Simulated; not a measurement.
# AlClH6Si2: rigid torsion scan from a Python script

Wanted for AlClH6Si2: a rigid torsion scan. SMILES: [AlH2][SiH]([SiH3])Cl.

Computed with an electronic-structure code, driven from Python. Level of theory: PBE0+D4/6-31G*.

**1. The structure**

Bond lengths: Al1–Si2 2.294 Å, Si2–Si3 2.210 Å, Si2–Cl4 2.040 Å, Al1–H5 1.653 Å, Al1–H6 1.628 Å, Si2–H7 1.491 Å, Si3–H8 1.499 Å, Si3–H9 1.478 Å, Si3–H10 1.499 Å. Angles (14 of 15 angles, heavy atoms first): Al1–Si2–Si3 108.3°, Al1–Si2–Cl4 111.5°, Si3–Si2–Cl4 109.1°, Al1–Si2–H7 109.7°, Si3–Si2–H7 109.3°, Cl4–Si2–H7 108.9°, Si2–Al1–H5 120.9°, Si2–Al1–H6 122.7°, Si2–Si3–H8 109.9°, Si2–Si3–H9 112.3°, Si2–Si3–H10 110.6°, H5–Al1–H6 116.4°, H8–Si3–H9 110.7°, H8–Si3–H10 105.9°.

No structure file is read: the coordinates are typed or built in the script.

**2. Script**

torsion_alclh6si2.py reads:

```python
"""Rigid torsion scan of AlClH6Si2."""

import dft as az
from ase import Atoms


def main() -> None:
    atoms = Atoms(["Al", "Si", "Si", "Cl", "H", "H", "H", "H", "H", "H"], positions=[
        (-1.1484, 1.4448, -0.8953),
        (0.115, -0.4672, -0.7852),
        (0.8648, -0.6856, 1.2819),
        (-0.9801, -2.1179, -1.2745),
        (-1.8892, 1.892, -2.3032),
        (-1.3939, 2.4124, 0.391),
        (1.2721, -0.3606, -1.7199),
        (1.7551, -1.888, 1.3764),
        (-0.2303, -0.7682, 2.2712),
        (1.718, 0.4871, 1.6606),
    ])

    # start the scan from a relaxed geometry
    first = (
        az.Crystal.molecule_from_ase(atoms).calculation()
        .basis(gaussian="6-31G*")
        .functional("pbe0", dispersion="d4")
        .scf(lower_state_search="off")
        .relax(force_tolerance=0.02, max_steps=80)
    )
    atoms.positions = first.run().report["positions_ang"]

    start = atoms.get_dihedral(0, 1, 2, 7)
    energies = {}
    for turn in range(0, 121, 20):
        turned = atoms.copy()
        turned.set_dihedral(0, 1, 2, 7, start + turn, indices=[2, 7, 8, 9])
        base = (
            az.Crystal.molecule_from_ase(turned).calculation()
            .basis(gaussian="6-31G*")
            .functional("pbe0", dispersion="d4")
            .scf(lower_state_search="off")
        )
        energies[round((start + turn) % 360)] = base.run().report["free_energy_ev"]
    floor = min(energies.values())
    print("dihedral Al0-Si1-Si2-H7 (deg)   E - E(min) (kcal/mol)")
    for angle, e in sorted(energies.items()):
        print(f"{angle:8d} {23.060548 * (e - floor):14.3f}  " + "#" * int(30 * (e - floor) / max(max(energies.values()) - floor, 1e-9)))


if __name__ == "__main__":
    main()
```

**3. The calls as engine input**

The engine receives this input (first run):

```yaml
crystal:
  periodic: [false, false, false]
  atoms:
    - { symbol: Al, position_ang: [-1.1484, 1.4448, -0.8953] }
    - { symbol: Si, position_ang: [0.115, -0.4672, -0.7852] }
    - { symbol: Si, position_ang: [0.8648, -0.6856, 1.2819] }
    - { symbol: Cl, position_ang: [-0.9801, -2.1179, -1.2745] }
    - { symbol: H, position_ang: [-1.8892, 1.892, -2.3032] }
    - { symbol: H, position_ang: [-1.3939, 2.4124, 0.391] }
    - { symbol: H, position_ang: [1.2721, -0.3606, -1.7199] }
    - { symbol: H, position_ang: [1.7551, -1.888, 1.3764] }
    - { symbol: H, position_ang: [-0.2303, -0.7682, 2.2712] }
    - { symbol: H, position_ang: [1.718, 0.4871, 1.6606] }
basis:
  gaussian:
    orbitals: "6-31G*"
hamiltonian:
  xc: pbe0
  dispersion: d4
scf:
  lower_state_search: "off"
relax:
  f_tol: 0.02
  max_steps: 80
```

**4. The run**

Launch:

```sh
$ python torsion_alclh6si2.py
```

Standard output:

```text
dihedral Al0-Si1-Si2-H7 (deg)   E - E(min) (kcal/mol)
     178          0.000
     198          0.280  ######
     218          0.879  #####################
     238          1.211  ##############################
     258          0.954  #######################
     278          0.386  #########
     298          0.082  ##
```

It took 90 s on 1 thread of Arm Neoverse V2, shared host; peak memory 0.24 GiB.

**5. The relaxation of run 0, step by step**

The steps of the relaxation:

```
step  energy from step 1 (eV)  largest force component (eV/Å)
   1                   0.0000                          1.9932
   2                  -0.3420                          0.2894
   3                  -0.3569                          0.0703
   4                  -0.3602                          0.0278
   5                  -0.3618                          0.0449
   6                  -0.3647                          0.0720
   7                  -0.3658                          0.0717
   8                  -0.3666                          0.0800
   9                  -0.3676                          0.0480
  10                  -0.3689                          0.0663
  11                  -0.3691                          0.1536
  12                  -0.3715                          0.0701
  13                  -0.3738                          0.0407
  14                  -0.3753                          0.1086
  15                  -0.3763                          0.0966
  16                  -0.3783                          0.0468
  17                  -0.3792                          0.0331
  18                  -0.3801                          0.0550
  19                  -0.3807                          0.0727
  20                  -0.3813                          0.0562
  21                  -0.3821                          0.0328
  22                  -0.3826                          0.0478
  23                  -0.3827                          0.0386
  24                  -0.3828                          0.0160
```

Step 1 is the start.

Before: Bond lengths: Al1–Si2 2.294 Å, Si2–Si3 2.210 Å, Si2–Cl4 2.040 Å, Al1–H5 1.653 Å, Al1–H6 1.628 Å, Si2–H7 1.491 Å, Si3–H8 1.499 Å, Si3–H9 1.478 Å, Si3–H10 1.499 Å. Angles (14 of 15 angles, heavy atoms first): Al1–Si2–Si3 108.3°, Al1–Si2–Cl4 111.5°, Si3–Si2–Cl4 109.1°, Al1–Si2–H7 109.7°, Si3–Si2–H7 109.3°, Cl4–Si2–H7 108.9°, Si2–Al1–H5 120.9°, Si2–Al1–H6 122.7°, Si2–Si3–H8 109.9°, Si2–Si3–H9 112.3°, Si2–Si3–H10 110.6°, H5–Al1–H6 116.4°, H8–Si3–H9 110.7°, H8–Si3–H10 105.9°.

After: Bond lengths: Al1–Si2 2.456 Å, Si2–Si3 2.344 Å, Si2–Cl4 2.098 Å, Al1–H5 1.592 Å, Al1–H6 1.597 Å, Si2–H7 1.496 Å, Si3–H8 1.489 Å, Si3–H9 1.491 Å, Si3–H10 1.492 Å. Angles (14 of 15 angles, heavy atoms first): Al1–Si2–Si3 113.8°, Al1–Si2–Cl4 110.9°, Si3–Si2–Cl4 107.8°, Al1–Si2–H7 110.8°, Si3–Si2–H7 106.9°, Cl4–Si2–H7 106.2°, Si2–Al1–H5 121.3°, Si2–Al1–H6 117.9°, Si2–Si3–H8 111.2°, Si2–Si3–H9 110.2°, Si2–Si3–H10 108.8°, H5–Al1–H6 120.8°, H8–Si3–H9 109.0°, H8–Si3–H10 109.3°.

Run 0 is this relaxation; the runs after it count from 1.

**6. The engine's runs**

From the records of these 7 runs:

```
run  turn (°)  energy from run 1 (eV)  SCF cycles  CPU time (s)
  1         0                  0.0000          17           1.9
  2        20                  0.0121          17           1.9
  3        40                  0.0381          17           1.9
  4        60                  0.0525          17           1.9
  5        80                  0.0414          17           1.9
  6       100                  0.0167          17           1.9
  7       120                  0.0035          17           1.8
```

**7. Summary of results**

```
              quantity     value
         runs compared         7
       range of energy  0.053 eV
lowest point, turn (°)         0
```

What this shows: The lowest point lies at a turn of 0°, the highest 0.053 eV (5.1 kJ/mol) above it at 60°. The grid can miss the true lowest and highest points, and the rest of the molecule is held rigid. Run 0: The relaxation took 23 moves; the largest shift is 1.271 Å, of atom 6 (H). So large a move can change the bonding: the results belong to the relaxed structure. The scan is rigid and the energies are electronic, in a modest basis. With rigid groups the curve can differ much from the relaxed path, the start wasn't checked as a minimum of this torsion, and equivalent turns needn't return to the same energy.
